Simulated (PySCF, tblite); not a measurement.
**C6H11N3: geometry, infrared bands and NMR shifts**

Wanted: the infrared bands and NMR shifts of C6H11N3 (`CC(C)c1cnnn1C`), by calculation.

Computed with tblite 0.8.0 and PySCF 2.14.0, with density-fitted response routines of our own, on a single molecule in the gas phase. Atoms count from 0, in the outputs and in this text.

## 1. The molecule as given

20 atoms, charge 0, multiplicity 1; geometry from: force field or distance geometry start.

Bonds of the start (Å): C0–C1 1.52, C1–C2 1.53, C1–C3 1.50, C3–C4 1.40, C4–N5 1.36, N5–N6 1.33, N6–N7 1.34, N7–C8 1.44, N7–C3 1.37, C0–H9 1.10, C0–H10 1.09, C0–H11 1.10, C1–H12 1.08, C2–H13 1.09, C2–H14 1.11, C2–H15 1.10, C4–H16 1.07, C8–H17 1.09, C8–H18 1.10, C8–H19 1.09.

## 2. Relaxing the molecule with GFN2-xTB

What the job is given:

```
{"job": {"kind": "relax", "xc": "GFN2-xTB", "basis": "xTB"}, "charge": 0, "multiplicity": 1}
C     -1.600900    -0.821300    -0.901300
C     -0.802500     0.312700    -0.270100
C     -1.674800     1.156300     0.653600
C      0.372500    -0.238900     0.478900
C      0.468200    -0.935900     1.688200
N      1.768600    -1.233800     1.941000
N      2.510200    -0.755700     0.945800
N      1.684900    -0.167900     0.075500
C      2.215800     0.419700    -1.125400
H     -2.027000    -1.498500    -0.141400
H     -0.989900    -1.415800    -1.579300
H     -2.448100    -0.416200    -1.480400
H     -0.447800     0.963500    -1.056100
H     -1.105100     1.972800     1.104200
H     -2.508400     1.617000     0.082600
H     -2.126600     0.568000     1.472200
H     -0.320600    -1.222700     2.359800
H      3.278300     0.200300    -1.202100
H      2.053600     1.506100    -1.066800
H      1.694400     0.000900    -1.982100
```

Launch:

```
OMP_NUM_THREADS=1 python probes_run.py task.json out
```

One launch serves the whole session: the jobs run in the order shown.

Log:

```text
step      E/eV     max force
  0    -740.35904    2.476
  1    -740.47263    0.476
  2    -740.48258    0.231
  3    -740.48826    0.184
  4    -740.49432    0.237
  5    -740.49777    0.211
  6    -740.50096    0.154
  7    -740.50345    0.143
  8    -740.50480    0.059
  9    -740.50531    0.044
 10    -740.50562    0.037
 11    -740.50589    0.042
 12    -740.50610    0.036
 13    -740.50625    0.026
 14    -740.50636    0.024
 15    -740.50647    0.028
 16    -740.50657    0.028
 17    -740.50666    0.027
 18    -740.50673    0.021
 19    -740.50681    0.022
 20    -740.50688    0.024
 21    -740.50696    0.023
 22    -740.50703    0.024
 23    -740.50712    0.024
 24    -740.50721    0.025
 25    -740.50729    0.022
 26    -740.50736    0.016
 27    -740.50740    0.012
 28    -740.50743    0.011
 29    -740.50745    0.011
 30    -740.50746    0.011
 31    -740.50748    0.010
 32    -740.50749    0.010
```

Along the way:

| step | energy from step 0 (eV) | largest force (eV/Å) |
| --- | --- | --- |
| 0 | 0.0000 | 2.4756 |
| 1 | -0.1136 | 0.4757 |
| 2 | -0.1235 | 0.2310 |
| 3 | -0.1292 | 0.1842 |
| 4 | -0.1353 | 0.2373 |
| 5 | -0.1387 | 0.2105 |
| 6 | -0.1419 | 0.1537 |
| 7 | -0.1444 | 0.1425 |
| 8 | -0.1458 | 0.0591 |
| 9 | -0.1463 | 0.0438 |
| 10 | -0.1466 | 0.0370 |
| 11 | -0.1468 | 0.0421 |
| 12 | -0.1471 | 0.0363 |
| 13 | -0.1472 | 0.0263 |
| 14 | -0.1473 | 0.0242 |
| 15 | -0.1474 | 0.0277 |
| 16 | -0.1475 | 0.0278 |
| 17 | -0.1476 | 0.0274 |
| 18 | -0.1477 | 0.0214 |
| 19 | -0.1478 | 0.0216 |
| 20 | -0.1478 | 0.0242 |
| 21 | -0.1479 | 0.0226 |
| 22 | -0.1480 | 0.0236 |
| 23 | -0.1481 | 0.0241 |
| 24 | -0.1482 | 0.0255 |
| 25 | -0.1482 | 0.0223 |
| 26 | -0.1483 | 0.0157 |
| 27 | -0.1484 | 0.0119 |
| 28 | -0.1484 | 0.0108 |
| 29 | -0.1484 | 0.0114 |
| 30 | -0.1484 | 0.0114 |
| 31 | -0.1484 | 0.0100 |
| 32 | -0.1484 | 0.0097 |

Distances of close pairs at the start and the end, largest changes first:

| bond | before (Å) | after (Å) | change (Å) |
| --- | --- | --- | --- |
| N5–N6 | 1.330 | 1.278 | -0.052 |
| C2–H14 | 1.110 | 1.087 | -0.023 |
| C3–C4 | 1.399 | 1.381 | -0.018 |
| C2–H15 | 1.105 | 1.087 | -0.018 |
| C3–N7 | 1.375 | 1.357 | -0.018 |
| C0–H9 | 1.103 | 1.087 | -0.016 |
| C0–H11 | 1.103 | 1.087 | -0.016 |
| C1–H12 | 1.080 | 1.096 | +0.015 |

The end geometry stands in the next job.

## 3. Infrared spectrum with GFN2-xTB

What the job is given:

```
{"job": {"kind": "ir", "xc": "GFN2-xTB", "basis": "xTB"}, "charge": 0, "multiplicity": 1}
C     -1.598776    -0.821666    -0.894617
C     -0.795498     0.322828    -0.269003
C     -1.676768     1.156612     0.661983
C      0.367104    -0.232424     0.480887
C      0.449580    -0.918765     1.676377
N      1.738333    -1.225462     1.903547
N      2.450678    -0.782016     0.939559
N      1.656245    -0.177073     0.059855
C      2.195898     0.423583    -1.123081
H     -1.987587    -1.475823    -0.117919
H     -0.973752    -1.414273    -1.559415
H     -2.434320    -0.426076    -1.466913
H     -0.423209     0.970227    -1.070924
H     -1.100229     1.957367     1.120028
H     -2.499636     1.597312     0.104293
H     -2.089044     0.534572     1.452118
H     -0.322195    -1.197674     2.363240
H      3.261335     0.202832    -1.139186
H      2.051686     1.506049    -1.107247
H      1.725007     0.010548    -2.016619
```

Log:

```text
mode    cm-1     km/mol
  1     -19.6      0.16
  2     127.5      2.81
  3     141.3      1.22
  4     175.8      1.15
  5     199.4      0.37
  6     224.1      1.06
  7     231.9      0.23
  8     273.5      0.44
  9     363.7      1.44
 10     399.6      1.74
 11     491.8      1.78
 12     629.6      0.67
 13     669.0      0.05
 14     689.4      0.29
 15     760.2      1.61
 16     828.0      2.70
 17     930.7      3.30
 18     945.9      2.13
 19     958.0     11.86
 20     986.0      0.28
 21    1033.0     27.24
 22    1072.8      9.50
 23    1102.5      0.26
 24    1122.5      8.86
 25    1129.9     10.88
 26    1136.9      2.51
 27    1190.0      0.71
 28    1274.1     38.91
 29    1302.6      2.31
 30    1308.6     47.03
 31    1329.1      1.43
 32    1365.6     64.37
 33    1393.9      3.07
 34    1405.4      3.52
 35    1418.9      2.38
 36    1455.9      8.45
 37    1458.2     11.85
 38    1465.3      3.49
 39    1491.6      0.63
 40    1493.7      1.83
 41    1500.8      5.61
 42    1502.8      5.94
 43    1546.5      2.26
 44    2930.9     37.01
 45    2980.2     17.79
 46    2995.9     19.94
 47    3029.9     32.09
 48    3034.4     18.88
 49    3036.8     13.69
 50    3039.7     71.02
 51    3044.1     20.94
 52    3048.0      2.31
 53    3049.5     34.92
 54    3186.5     20.59
```

Which atoms move in the most intense modes:

```
cm⁻¹  km/mol                                 atoms
1033    27.2  N6 32 %, H17 26 %, C8 12 %, H19 11 %
1274    38.9                      N7 41 %, N6 21 %
1309    47.0    N5 39 %, N6 27 %, C4 18 %, N7 11 %
1366    64.4    N5 29 %, C4 22 %, N6 21 %, C3 10 %
2931    37.0                              H12 93 %
3030    32.1                              H10 63 %
3040    71.0                    H14 47 %, H11 35 %
3050    34.9                              H15 79 %
```

## 4. NMR shieldings: PBE0/pcSseg-1

Settings changed since step 3:

```diff
@@ -1,2 +1,2 @@
-{"job": {"kind": "ir", "xc": "GFN2-xTB", "basis": "xTB"}, "charge": 0, "multiplicity": 1}
+{"job": {"kind": "nmr", "xc": "PBE0", "basis": "pcSseg-1"}, "charge": 0, "multiplicity": 1}
 C     -1.598776    -0.821666    -0.894617
```

Level: GIAO PBE0/pcSseg-1 NMR shielding, non-relativistic, gas phase.

Log:

```text
coarse grid: 16528 points
cycle   1  E = -398.8530604537  dE =  1.501e+00  |g| = 5.133e-01  |ddm| = 4.049e+00
cycle   2  E = -398.7790429007  dE =  7.402e-02  |g| = 7.972e-01  |ddm| = 1.128e+00
cycle   3  E = -398.9123282381  dE = -1.333e-01  |g| = 1.547e-01  |ddm| = 7.187e-01
cycle   4  E = -398.9169944232  dE = -4.666e-03  |g| = 5.290e-02  |ddm| = 1.569e-01
cycle   5  E = -398.9176115989  dE = -6.172e-04  |g| = 1.166e-02  |ddm| = 5.246e-02
cycle   6  E = -398.9176349663  dE = -2.337e-05  |g| = 5.044e-03  |ddm| = 1.249e-02
cycle   7  E = -398.9176398424  dE = -4.876e-06  |g| = 1.054e-03  |ddm| = 3.686e-03
final grid: 159320 points
cycle   8  E = -398.9680372770  dE = -5.427e-05  |g| = 8.698e-03  |ddm| = 4.273e-02
cycle   9  E = -398.9680333726  dE =  3.904e-06  |g| = 9.645e-03  |ddm| = 1.615e-02
cycle  10  E = -398.9680560272  dE = -2.265e-05  |g| = 1.722e-03  |ddm| = 8.907e-03
cycle  11  E = -398.9680566780  dE = -6.508e-07  |g| = 3.466e-04  |ddm| = 1.702e-03
cycle  12  E = -398.9680567003  dE = -2.226e-08  |g| = 1.413e-04  |ddm| = 3.849e-04
cycle  13  E = -398.9680567045  dE = -4.263e-09  |g| = 3.516e-05  |ddm| = 1.387e-04
cycle  14  E = -398.9680567047  dE = -1.914e-10  |g| = 1.692e-05  |ddm| = 3.825e-05
converged SCF energy = -398.9680567047

GIAO shielding tensors (ppm)
atom      isotropic    diamagn.    paramagn.     s11        s22        s33       span
  0 C      159.555     247.411     -87.855    144.307    150.743    183.616     39.309
  1 C      158.868     244.253     -85.385    150.479    161.962    164.162     13.683
  2 C      161.565     247.182     -85.617    145.692    154.704    184.300     38.608
  3 C       36.696     258.277    -221.581    -30.390      8.400    132.078    162.467
  4 C       52.941     253.251    -200.311    -24.559     56.863    126.518    151.077
  5 N     -118.098     329.271    -447.369   -369.412   -179.831    194.949    564.361
  6 N     -130.775     313.001    -443.776   -359.246   -123.505     90.426    449.672
  7 N       13.819     333.582    -319.763   -147.382     74.834    114.004    261.386
  8 C      152.163     246.598     -94.435    134.306    138.185    184.000     49.694
  9 H       30.610      31.185      -0.575     26.705     29.513     35.614      8.909
 10 H       30.389      30.964      -0.575     25.571     29.291     36.304     10.733
 11 H       30.376      30.099       0.277     26.486     27.101     37.540     11.054
 12 H       28.817      33.706      -4.889     24.100     28.221     34.131     10.030
 13 H       30.331      30.600      -0.268     26.122     28.286     36.586     10.465
 14 H       30.353      29.840       0.513     26.059     27.616     37.383     11.324
 15 H       30.331      31.272      -0.941     26.253     29.235     35.505      9.253
 16 H       24.131      33.088      -8.957     21.276     22.323     28.794      7.519
 17 H       26.933      28.516      -1.584     22.229     26.074     32.494     10.265
 18 H       27.957      30.142      -2.185     23.334     26.746     33.790     10.456
 19 H       27.987      30.572      -2.584     23.017     27.626     33.319     10.302
```

Wall time 47 s (1 thread of AMD EPYC 7R43, shared host); peak memory 0.93 GiB.

The references, computed at this level on geometries of the same kind, shield at (ppm): 1H TMS 31.72, 13C TMS 186.9, 15N NH3 267.7. Their shielding less the atom's gives the shift. The references are single molecules in the gas phase, so shifts against H2O, NH3 or PH3 are not on the usual liquid scales. Atoms listed in one row are averaged.

```
                      atoms                                          environment  σ (ppm)  δ (ppm)  δ scaled to CDCl3
                         C3  substituted aromatic carbon next to a ring nitrogen     36.7    150.2              144.7
                         C4                  aromatic CH next to a ring nitrogen     52.9    134.0              128.9
                         C8                            methyl carbon bonded to N    152.2     34.8               32.0
                         C1                           sp3 CH on an aromatic ring    158.9     28.1               25.5
                     C0, C2                                        methyl carbon    160.6     26.4               23.8
                        H16   hydrogen on an aromatic CH next to a ring nitrogen    24.13     7.59               7.26
              H17, H18, H19              hydrogen on a methyl carbon bonded to N    27.63     4.09               3.96
                        H12            hydrogen on an sp3 CH on an aromatic ring    28.82     2.90               2.84
H9, H10, H11, H13, H14, H15                          hydrogen on a methyl carbon    30.40     1.32               1.35
                         N6                   pyridine-type nitrogen of an azole   -130.8    398.5                  –
                         N5                   pyridine-type nitrogen of an azole   -118.1    385.8                  –
                         N7                           pyrrole-type ring nitrogen     13.8    253.9                  –
```

The scaled column applies a straight-line fit of computed shieldings to shifts measured in CDCl3 (root-mean-square error 0.16 ppm for H, 1.9 ppm for C).

Charges from the same density, by scheme (e):

| atoms | Mulliken | IAO | Hirshfeld | ESP fit |
| --- | --- | --- | --- | --- |
| C0, C2 | -0.19 | -0.41 | -0.12 | -0.57 |
| C1 | -0.33 | -0.10 | -0.02 | 0.32 |
| C3 | 0.26 | 0.03 | 0.03 | -0.18 |
| C4 | -0.01 | -0.14 | -0.05 | 0.12 |
| N5 | -0.25 | -0.19 | -0.15 | -0.32 |
| N6 | -0.03 | -0.13 | -0.09 | -0.32 |
| N7 | -0.53 | 0.03 | 0.04 | 0.49 |
| C8 | -0.04 | -0.32 | -0.05 | -0.37 |

Mayer bond orders: C0–C1 1.02, C1–C2 1.04, C1–C3 1.00, C3–C4 1.44, C4–N5 1.37, N5–N6 1.48, N6–N7 1.18, N7–C8 0.92, N7–C3 1.03.

Ring of atoms C3, C4, N5, N6, N7: NICS(0) -12.6, NICS(1) -12.9, NICS(1)zz -32.0 ppm.

## 5. Outcome

| quantity | value |
| --- | --- |
| strongest single infrared mode (GFN2-xTB) | 3040 cm⁻¹, 71 km/mol |
| zero-point energy (GFN2-xTB) | 105.6 kcal/mol |
| 13C shifts against TMS (PBE0/pcSseg-1) | 150.2, 134.0, 34.8, 28.1, 26.4 ppm |
| 1H shifts against TMS (PBE0/pcSseg-1) | 7.59, 4.09, 2.90, 1.32 ppm |
| 15N shifts against NH3 (PBE0/pcSseg-1) | 398.5, 385.8, 253.9 ppm |

In words: The optimisation took 32 steps and gained 0.148 eV; among the bonded pairs, N5–N6 changed most, from 1.330 to 1.278 Å. The lowest mode is slightly imaginary (20i cm⁻¹), a soft motion within the noise of the Hessian, so the minimum is not strictly shown. Unscaled tight-binding wavenumbers are off by several per cent, some by more. Its intensities can rank the bands wrongly. At PBE0/pcSseg-1: The largest span, 564 ppm, is at N5, where the paramagnetic term is -447 ppm. NICS(1)zz of -32 ppm above the planar ring from C3 marks a diatropic (aromatic) ring current.
